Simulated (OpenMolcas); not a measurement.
# F3Sc (SMILES [F][Sc]([F])[F]): CCSD(T)/6-31G

Aim: the energy change on altering one bond length of F3Sc at CCSD(T)/6-31G, from 2 runs. 

The results are computed with OpenMolcas 26.06.

**1. The system as given**

F3Sc: 4 atoms, total charge 0, spin state singlet. As SMILES, `[F][Sc]([F])[F]`. Geometry: relaxed at PBE0-D4/def2-TZVP.

Bond lengths: F1–Sc2 1.838 Å, Sc2–F3 1.838 Å, Sc2–F4 1.838 Å. Angles: F1–Sc2–F3 120.0°, F1–Sc2–F4 120.0°, F3–Sc2–F4 120.0°.

**2. A single-point energy at CCSD(T)/6-31G**

The input, job.inp:

```
* F3Sc CCSD(T)

&GATEWAY
 BasLib=$CurrDir
 Coord
 4
 angstrom
 F        0.863200       0.327000       1.588200
 Sc       0.014000      -0.014900      -0.005100
 F       -0.169100      -1.745500      -0.595100
 F       -0.652500       1.373000      -1.008300
 Basis=6-31G
 Group=NoSym

&SEWARD

&SCF
 PrOrbitals=1 1

&RASSCF
 FileOrb=$Project.ScfOrb
 Spin=1
 Nactel=0 0 0
 Inactive=24
 Ras2=0
 OutOrbitals=Canonical
 OrbListing=Nothing

&MOTRA
 JobIph
 Frozen=8

&CCSDT
 CCT
 Triples=2
 Iterations=50
 Extrapolation=5 4
```

The basis set 6-31G is read from a file made from the Basis Set Exchange's data (not shown).

Started as:

```console
$ export MOLCAS_MEM=1860
$ pymolcas job.inp > job.log
```

Standard output, cut to the lines that bear on the results:

```text
--- Start Module: gateway ---
[...]
--- Stop Module: gateway /rc=_RC_ALL_IS_WELL_ ---
[...]
      Basis functions           54
[...]
       Convergence after  10 Iterations
[...]
::    Total SCF energy                              -1058.2427830566
[...]
      Total spin, S                                     0.0000000000
[...]
      Number of active orbitals                  0
[...]
      Spin quantum number                      0.0
[...]
      Active orbitals                            0
[...]
      Number of CSFs                             1
[...]
      Number of root(s) required                 1
[...]
      Convergence after  4 iterations
[...]
      Natural orbitals and occupation numbers for root  1
      ************************************************************************************************************************
      *                                                    Final results                                                     *
      ************************************************************************************************************************
[...]
::    RASSCF root number  1 Total energy:  -1058.24278306
[...]
      Total electronic charge=   48.000000
      Total            charge=   -0.000000
[...]
      Dipole Moment (debye):
      Origin of the operator (angstrom)=    0.0139   -0.0150   -0.0051
                   X=  1.4338E-03               Y=  2.3695E-03               Z= -2.7781E-04           Total=  2.7835E-03
      Quadrupole Moment (debye*angstrom):
[...]
--- Start Module: motra ---
[...]
      *** WARNING: Default frozen orbitals is overwritten by user input.
      *** Default values:   9
[...]
--- Stop Module: motra /rc=_RC_ALL_IS_WELL_ ---
--- Start Module: ccsdt ---
[...]
      Convergence after                    14  Iterations
      Total energy (diff) :   -1058.81456651       0.00000004
[...]
 METHOD                       : CCSD+T(CCSD)+<T3(1)WT1> = CCSD(T)
[...]
       CCSD     =     -1058.8145665104155
[...]
--- Stop Module: ccsdt /rc=_RC_ALL_IS_WELL_ ---
[...]
```

Run time: 17 s. Hardware: 1 thread of Intel Xeon Platinum 8375C at 2.90GHz (Ice Lake), shared host; peak memory 0.39 GiB.

**3. The distorted shape at the same level**

The input, job.inp:

```
>>> EXPORT MOLCAS_PRINT=2

&GATEWAY
 BasLib = $CurrDir
 Coord
 4
 angstrom
 F        0.778277       0.292809       1.428863
 Sc       0.014000      -0.014900      -0.005100
 F       -0.169100      -1.745500      -0.595100
 F       -0.652500       1.373000      -1.008300
 Basis = 6-31G
 Group = NoSym

&SEWARD

&SCF
 PrOrbitals = 1 1

&RASSCF
 FileOrb = $Project.ScfOrb
 Spin = 1
 Nactel = 0 0 0
 Inactive = 24
 Ras2 = 0
 OutOrbitals = Canonical
 OrbListing = Nothing

&MOTRA
 JobIph
 Frozen = 8

&CCSDT
 CCT
 Triples = 2
 Iterations = 50
 Extrapolation = 5 4
```

The basis set 6-31G is read from a file made from the Basis Set Exchange's data (not shown).

Started as:

```console
$ export MOLCAS_MEM=1860
$ pymolcas job.inp > job.log
```

Standard output, cut to the lines that bear on the results:

```text
--- Start Module: gateway ---
[...]
--- Stop Module: gateway /rc=_RC_ALL_IS_WELL_ ---
[...]
      Basis functions           54
[...]
       Convergence after  10 Iterations
[...]
::    Total SCF energy                              -1058.2147779155
[...]
      Total spin, S                                     0.0000000000
[...]
      Number of active orbitals                  0
[...]
      Spin quantum number                      0.0
[...]
      Active orbitals                            0
[...]
      Number of CSFs                             1
[...]
      Number of root(s) required                 1
[...]
      Convergence after  4 iterations
[...]
      Natural orbitals and occupation numbers for root  1
      ************************************************************************************************************************
      *                                                    Final results                                                     *
      ************************************************************************************************************************
[...]
::    RASSCF root number  1 Total energy:  -1058.21477792
[...]
      Total electronic charge=   48.000000
      Total            charge=   -0.000000
[...]
      Dipole Moment (debye):
      Origin of the operator (angstrom)=   -0.0019   -0.0214   -0.0348
                   X=  5.3568E-01               Y=  2.1749E-01               Z=  1.0021E+00           Total=  1.1569E+00
      Quadrupole Moment (debye*angstrom):
[...]
--- Start Module: motra ---
[...]
      *** WARNING: Default frozen orbitals is overwritten by user input.
      *** Default values:   9
[...]
--- Stop Module: motra /rc=_RC_ALL_IS_WELL_ ---
--- Start Module: ccsdt ---
[...]
      Convergence after                    14  Iterations
      Total energy (diff) :   -1058.78450146       0.00000004
[...]
 METHOD                       : CCSD+T(CCSD)+<T3(1)WT1> = CCSD(T)
[...]
       CCSD     =     -1058.7845014621996
[...]
--- Stop Module: ccsdt /rc=_RC_ALL_IS_WELL_ ---
[...]
```

It took 13 s on 1 thread of Intel Xeon Platinum 8375C at 2.90GHz (Ice Lake), shared host; peak memory 0.38 GiB.

**4. Summary of results**

Level: CCSD(T)/6-31G, 8 core orbitals frozen.

```
                                                          quantity           value
                                         first shape: total energy  -1058.82645 Eh
                   first shape: dipole moment (mean-field density)          0.00 D
                  first shape: HOMO energy (Hartree–Fock orbitals)       -16.14 eV
                  first shape: LUMO energy (Hartree–Fock orbitals)         0.26 eV
                first shape: HOMO–LUMO gap (Hartree–Fock orbitals)        16.41 eV
          first shape: correlation energy (8 core orbitals frozen)      -583.7 mEh
                                       first shape: (T) correction      -11.89 mEh
                                     distorted shape: total energy  -1058.79628 Eh
               distorted shape: dipole moment (mean-field density)          1.16 D
              distorted shape: HOMO energy (Hartree–Fock orbitals)       -15.81 eV
              distorted shape: LUMO energy (Hartree–Fock orbitals)         0.50 eV
            distorted shape: HOMO–LUMO gap (Hartree–Fock orbitals)        16.31 eV
      distorted shape: correlation energy (8 core orbitals frozen)      -581.5 mEh
                                   distorted shape: (T) correction      -11.78 mEh
energy change with the F1–Sc2 bond shortened from 1.838 to 1.654 Å        0.821 eV
```

With the F1–Sc2 bond shortened from 1.838 to 1.654 Å the energy rises by 0.82 eV (18.9 kcal/mol). The first shape isn't relaxed at this level, so the change isn't measured from a minimum. Mulliken charges (first shape) of the mean-field density run from -0.64 on F1 to +1.91 on Sc2; they depend strongly on the basis. The triples (first shape) make up 2.0 % of the correlation energy. Mulliken charges (distorted shape) of the mean-field density run from -0.65 on F3 to +1.88 on Sc2. The triples (distorted shape) make up 2.0 % of the correlation energy.
